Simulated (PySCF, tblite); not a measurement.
# C5H9BClS−: geometry, infrared bands and NMR shifts

What infrared bands and NMR shifts should C5H9BClS− (`[BH3-][C@](Cl)(C=C)C(C)=S`) show?

The runs use tblite 0.8.0 and PySCF 2.14.0, with density-fitted response routines of our own; the level of theory stands in each step. All values are computed, except where a source is named. Atoms are numbered from 0 throughout.

## 1. The starting structure

17 atoms, charge -1, multiplicity 1; geometry from: force field or distance geometry start.

Bonds of the start (Å): B0–C1 1.59, C1–Cl2 1.78, C1–C3 1.50, C3–C4 1.34, C1–C5 1.50, C5–C6 1.48, C5–S7 1.43, B0–H8 1.19, B0–H9 1.19, B0–H10 1.18, C3–H11 1.07, C4–H12 1.10, C4–H13 1.10, C6–H14 1.11, C6–H15 1.14, C6–H16 1.09.

## 2. Optimising the geometry with GFN2-xTB

Job settings and geometry (Å):

```
{"job": {"kind": "relax", "xc": "GFN2-xTB", "basis": "xTB"}, "charge": -1, "multiplicity": 1}
B      0.287800     1.565000     0.145300
C      0.237600    -0.021300     0.144200
Cl     0.238600    -0.628000     1.817500
C      1.410400    -0.535400    -0.640400
C      2.351000    -1.171700     0.079600
C     -1.044000    -0.464700    -0.497900
C     -2.306200    -0.040600     0.142100
S     -1.048800    -1.256300    -1.688600
H     -0.600000     1.971600     0.823600
H      0.052600     1.942900    -0.956500
H      1.346700     1.893100     0.553900
H      1.487200    -0.420500    -1.704900
H      2.270500    -1.298500     1.173100
H      3.241300    -1.577000    -0.432000
H     -2.103300     0.608600     1.023600
H     -2.815900    -0.967400     0.555200
H     -3.012600     0.412400    -0.547700
```

The run is started by

```console
OMP_NUM_THREADS=1 python probes_run.py task.json out
```

The driver reads the jobs from task.json and runs them one after another.

The log of the run:

```text
step      E/eV     max force
  0    -665.37022   15.136
  1    -666.38465    6.134
  2    -666.81414    3.484
  3    -666.99673    2.091
  4    -667.07865    0.879
  5    -667.12073    0.528
  6    -667.20674    0.467
  7    -667.22701    0.423
  8    -667.25336    0.361
  9    -667.27327    0.376
 10    -667.28937    0.312
 11    -667.29859    0.219
 12    -667.30627    0.188
 13    -667.31470    0.212
 14    -667.32383    0.243
 15    -667.33092    0.173
 16    -667.33600    0.162
 17    -667.34102    0.167
 18    -667.34681    0.214
 19    -667.35296    0.275
 20    -667.35860    0.241
 21    -667.36332    0.208
 22    -667.36738    0.200
 23    -667.37132    0.160
 24    -667.37528    0.230
 25    -667.37888    0.211
 26    -667.38177    0.135
 27    -667.38404    0.128
 28    -667.38615    0.112
 29    -667.38838    0.117
 30    -667.39055    0.139
 31    -667.39245    0.111
 32    -667.39429    0.111
 33    -667.39655    0.136
 34    -667.39943    0.145
 35    -667.40234    0.156
 36    -667.40448    0.132
 37    -667.40595    0.110
 38    -667.40750    0.102
 39    -667.40941    0.123
 40    -667.41107    0.131
 41    -667.41202    0.071
 42    -667.41271    0.069
 43    -667.41336    0.061
 44    -667.41437    0.086
 45    -667.41501    0.062
 46    -667.41558    0.065
 47    -667.41608    0.071
 48    -667.41679    0.090
 49    -667.41761    0.095
 50    -667.41841    0.063
 51    -667.41909    0.080
 52    -667.41986    0.085
 53    -667.42080    0.092
 54    -667.42177    0.076
 55    -667.42272    0.088
 56    -667.42379    0.084
 57    -667.42530    0.134
 58    -667.42741    0.169
 59    -667.42960    0.131
 60    -667.43090    0.081
 61    -667.43143    0.061
 62    -667.43180    0.054
 63    -667.43209    0.086
 64    -667.43251    0.055
 65    -667.43291    0.042
 66    -667.43325    0.050
 67    -667.43374    0.066
 68    -667.43434    0.062
 69    -667.43490    0.058
 70    -667.43530    0.053
 71    -667.43562    0.049
 72    -667.43601    0.051
 73    -667.43642    0.057
 74    -667.43684    0.072
 75    -667.43732    0.085
 76    -667.43793    0.084
 77    -667.43854    0.062
 78    -667.43897    0.049
 79    -667.43919    0.046
 80    -667.43934    0.044
 81    -667.43950    0.037
 82    -667.43965    0.026
 83    -667.43974    0.021
 84    -667.43978    0.012
 85    -667.43980    0.010
```

Step by step: (not every step is listed)

```
step  energy from step 0 (eV)  largest force (eV/Å)
   0                   0.0000               15.1363
   1                  -1.0144                6.1342
   2                  -1.4439                3.4844
   3                  -1.6265                2.0909
   4                  -1.7084                0.8786
   5                  -1.7505                0.5282
   6                  -1.8365                0.4668
   7                  -1.8568                0.4229
   8                  -1.8831                0.3610
  15                  -1.9607                0.1728
  22                  -1.9972                0.2005
  29                  -2.0182                0.1173
  36                  -2.0343                0.1320
  43                  -2.0431                0.0610
  50                  -2.0482                0.0627
  57                  -2.0551                0.1344
  64                  -2.0623                0.0546
  71                  -2.0654                0.0493
  78                  -2.0688                0.0485
  80                  -2.0691                0.0439
  81                  -2.0693                0.0369
  82                  -2.0694                0.0260
  83                  -2.0695                0.0212
  84                  -2.0696                0.0124
  85                  -2.0696                0.0097
```

Distances of close pairs at the start and the end, largest changes first:

```
  bond  before (Å)  after (Å)  change (Å)
 C5–S7       1.430      1.657      +0.227
 B0–C1       1.587      1.809      +0.222
 C1–C5       1.500      1.428      -0.073
C6–H15       1.136      1.093      -0.043
 C1–C3       1.502      1.463      -0.039
C4–H12       1.104      1.078      -0.026
C4–H13       1.104      1.078      -0.026
C6–H14       1.113      1.090      -0.024
```

The final coordinates are the input of the step that follows.

## 3. Vibrational analysis with GFN2-xTB

Job settings and geometry (Å):

```
{"job": {"kind": "ir", "xc": "GFN2-xTB", "basis": "xTB"}, "charge": -1, "multiplicity": 1}
B      0.396591     1.649597     0.074732
C      0.144905    -0.141282     0.133355
Cl     0.041532    -0.540425     1.864242
C      1.344864    -0.697348    -0.491085
C      2.419090    -1.179142     0.117582
C     -1.106128    -0.298650    -0.536315
C     -2.377042    -0.202469     0.250552
S     -1.226188    -0.513190    -2.175246
H     -0.551544     2.150364     0.606818
H      0.494745     1.949477    -1.074844
H      1.411050     1.811980     0.685719
H      1.302342    -0.661322    -1.572013
H      2.504766    -1.219779     1.190987
H      3.263137    -1.544362    -0.445083
H     -2.343961     0.661358     0.913976
H     -2.496706    -1.095213     0.869052
H     -3.228450    -0.117562    -0.422338
```

The log of the run:

```text
mode    cm-1     km/mol
  1      87.6      5.01
  2      92.2      1.37
  3     148.4      0.76
  4     176.5      3.96
  5     186.1      2.86
  6     191.5      4.76
  7     231.8      4.41
  8     259.6     12.04
  9     266.0      4.76
 10     332.9      1.34
 11     367.5      2.86
 12     444.4     13.61
 13     473.4     16.05
 14     500.2     49.42
 15     594.5     28.41
 16     672.9    104.01
 17     777.5     15.19
 18     823.7      9.42
 19     835.8      4.78
 20     843.4     12.08
 21     947.8     20.00
 22     994.0      8.12
 23     998.1      6.42
 24    1047.7      4.50
 25    1116.2    278.62
 26    1137.4    103.60
 27    1200.5     30.77
 28    1248.8     55.25
 29    1250.2     69.93
 30    1277.9     37.41
 31    1345.7    152.45
 32    1379.1      8.78
 33    1420.7     16.44
 34    1470.1      4.95
 35    1471.9      0.86
 36    1684.9     59.66
 37    2378.1    271.04
 38    2402.2    278.57
 39    2443.5    158.38
 40    2965.2     19.79
 41    3001.8     10.46
 42    3022.5     34.71
 43    3055.9     19.47
 44    3084.7     59.26
 45    3109.9     76.62
```

The strongest bands and the atoms that carry them (share of the mass-weighted mode):

```
cm⁻¹  km/mol                                 atoms
 673   104.0  C1 30 %, C3 28 %, H13 16 %, H12 14 %
1116   278.6            H9 22 %, H10 21 %, H8 19 %
1137   103.6    C1 21 %, C5 15 %, C3 13 %, H8 10 %
1346   152.4                      C5 45 %, C1 35 %
2378   271.0                     H8 71 %, H10 19 %
2402   278.6            H10 66 %, H8 16 %, H9 11 %
2444   158.4                               H9 82 %
3110    76.6                    H12 74 %, H13 14 %
```

## 4. Nuclear shieldings: PBE0/pcSseg-1

The job, as its differences from that of step 3:

```diff
@@ -1,2 +1,2 @@
-{"job": {"kind": "ir", "xc": "GFN2-xTB", "basis": "xTB"}, "charge": -1, "multiplicity": 1}
+{"job": {"kind": "nmr", "xc": "PBE0", "basis": "pcSseg-1"}, "charge": -1, "multiplicity": 1}
 B      0.396591     1.649597     0.074732
```

With the program's defaults for keys left out, this is: GIAO PBE0/pcSseg-1 NMR shielding, non-relativistic, gas phase.

The log of the run:

```text
coarse grid: 15344 points
cycle   1  E = -1078.4213472566  dE =  8.390e-01  |g| = 5.288e-01  |ddm| = 3.940e+00
cycle   2  E = -1078.4107798609  dE =  1.057e-02  |g| = 6.195e-01  |ddm| = 1.415e+00
cycle   3  E = -1078.5061358645  dE = -9.536e-02  |g| = 1.688e-01  |ddm| = 8.097e-01
cycle   4  E = -1078.5132939695  dE = -7.158e-03  |g| = 5.305e-02  |ddm| = 2.974e-01
cycle   5  E = -1078.5139829868  dE = -6.890e-04  |g| = 2.038e-02  |ddm| = 9.729e-02
cycle   6  E = -1078.5140871226  dE = -1.041e-04  |g| = 4.462e-03  |ddm| = 2.671e-02
cycle   7  E = -1078.5140915852  dE = -4.463e-06  |g| = 1.641e-03  |ddm| = 6.462e-03
final grid: 139088 points
cycle   8  E = -1078.5643076310  dE = -4.287e-05  |g| = 1.071e-02  |ddm| = 5.016e-02
cycle   9  E = -1078.5642482397  dE =  5.939e-05  |g| = 1.767e-02  |ddm| = 3.516e-02
cycle  10  E = -1078.5643354218  dE = -8.718e-05  |g| = 3.305e-03  |ddm| = 2.754e-02
cycle  11  E = -1078.5643381537  dE = -2.732e-06  |g| = 5.706e-04  |ddm| = 4.363e-03
cycle  12  E = -1078.5643382327  dE = -7.901e-08  |g| = 2.117e-04  |ddm| = 9.007e-04
cycle  13  E = -1078.5643382439  dE = -1.119e-08  |g| = 4.692e-05  |ddm| = 2.590e-04
cycle  14  E = -1078.5643382444  dE = -5.004e-10  |g| = 1.786e-05  |ddm| = 8.524e-05
converged SCF energy = -1078.5643382444

GIAO shielding tensors (ppm)
atom      isotropic    diamagn.    paramagn.     s11        s22        s33       span
  0 B      103.262     185.783     -82.521     69.519     89.892    150.375     80.857
  1 C       85.505     246.617    -161.113     55.435     90.008    111.071     55.636
  2 Cl     771.809    1150.057    -378.248    633.676    680.595   1001.157    367.480
  3 C       29.107     253.244    -224.136    -91.944     31.437    147.830    239.774
  4 C       85.804     253.053    -167.248    -10.014    101.243    166.185    176.199
  5 C      -68.145     256.607    -324.753   -224.996   -114.353    134.914    359.909
  6 C      142.748     247.017    -104.268    115.172    138.113    174.960     59.788
  7 S      -52.060    1058.412   -1110.472   -676.710    -66.335    586.863   1263.573
  8 H       29.475      30.909      -1.434     25.911     27.689     34.824      8.913
  9 H       29.946      30.768      -0.822     27.505     27.665     34.667      7.161
 10 H       29.495      30.818      -1.323     25.497     27.869     35.118      9.621
 11 H       23.212      31.500      -8.289     19.452     21.628     28.556      9.104
 12 H       26.773      32.871      -6.097     23.657     24.750     31.913      8.256
 13 H       27.435      29.367      -1.931     25.383     25.765     31.159      5.776
 14 H       27.987      29.889      -1.902     23.955     28.752     31.253      7.299
 15 H       28.943      29.665      -0.723     24.171     29.875     32.782      8.611
 16 H       29.162      29.893      -0.730     24.764     30.067     32.656      7.892
```

It took 71 s on 1 thread of Arm Neoverse N1, shared host; peak memory 0.92 GiB.

Shifts follow as δ = σ(reference) − σ, with reference shieldings (ppm) from runs at the same level and on the same kind of geometry: 1H TMS 31.72, 13C TMS 186.9, 11B BF3·OEt2 100.1, 33S CS2 504, 35Cl HCl 950. The references are single molecules in the gas phase. Atoms listed in one row are averaged.

```
        atoms                                              environment  σ (ppm)  δ (ppm)
           C5                                      thiocarbonyl carbon    -68.1    255.1
           C3                                                alkene CH     29.1    157.8
           C1  allylic fully substituted sp3 carbon bonded to B and Cl     85.5    101.4
           C4                                     terminal =CH2 carbon     85.8    101.1
           C6                                            methyl carbon    142.7     44.2
          H11                                 hydrogen on an alkene CH    23.21     8.51
          H12                       hydrogen on a terminal =CH2 carbon    26.77     4.94
          H13                       hydrogen on a terminal =CH2 carbon    27.44     4.28
H14, H15, H16                              hydrogen on a methyl carbon    28.70     3.02
  H8, H9, H10                          hydrogen on a boron bonded to C    29.64     2.08
           B0                                   boron bonded to C, 3 H    103.3     -3.2
          Cl2                                     chlorine bonded to C      772      178
           S7                                            thione sulfur      -52      556
```

Charges from the same density, by scheme (e):

```
atoms  Mulliken    IAO  Hirshfeld  ESP fit
   B0      0.05  -0.42      -0.15    -0.19
   C1     -0.40  -0.07      -0.01     0.10
  Cl2     -0.17  -0.14      -0.06    -0.22
   C3     -0.07  -0.10      -0.05    -0.08
   C4     -0.15  -0.37      -0.15    -0.53
   C5     -0.21   0.02       0.05     0.21
   C6     -0.13  -0.42      -0.14    -0.28
   S7     -0.25  -0.29      -0.26    -0.43
```

Mayer bond orders: B0–C1 0.57, C1–Cl2 0.97, C1–C3 1.05, C3–C4 1.97, C1–C5 1.08, C5–C6 1.05, C5–S7 1.72.

## 5. Results

```
                                                              quantity                                 value
                             strongest single infrared mode (GFN2-xTB)                 1116 cm⁻¹, 279 km/mol
                                          zero-point energy (GFN2-xTB)                         76.9 kcal/mol
                                13C shifts against TMS (PBE0/pcSseg-1)  255.1, 157.8, 101.4, 101.1, 44.2 ppm
1H shifts against TMS (PBE0/pcSseg-1, means over atoms taken as alike)      8.51, 4.94, 4.28, 3.02, 2.08 ppm
                           11B shifts against BF3·OEt2 (PBE0/pcSseg-1)                              -3.2 ppm
                               35Cl shifts against HCl (PBE0/pcSseg-1)                               178 ppm
                                33S shifts against CS2 (PBE0/pcSseg-1)                               556 ppm
```

**Reading.** The optimisation took 85 steps and gained 2.070 eV; among the close pairs (by a distance rule), C5–S7 changed most, from 1.430 to 1.657 Å. No mode is imaginary among the 45: a minimum at this level. The strongest single mode, at 1116 cm⁻¹, has its largest shares on H9, H10 and H8 (the list is cut at 3 atoms). GFN2-xTB is a fitted tight-binding method: band positions and strengths are rough. Its intensities can rank the bands wrongly. At PBE0/pcSseg-1: The largest span, 1264 ppm, is at S7, where the paramagnetic term is -1110 ppm.
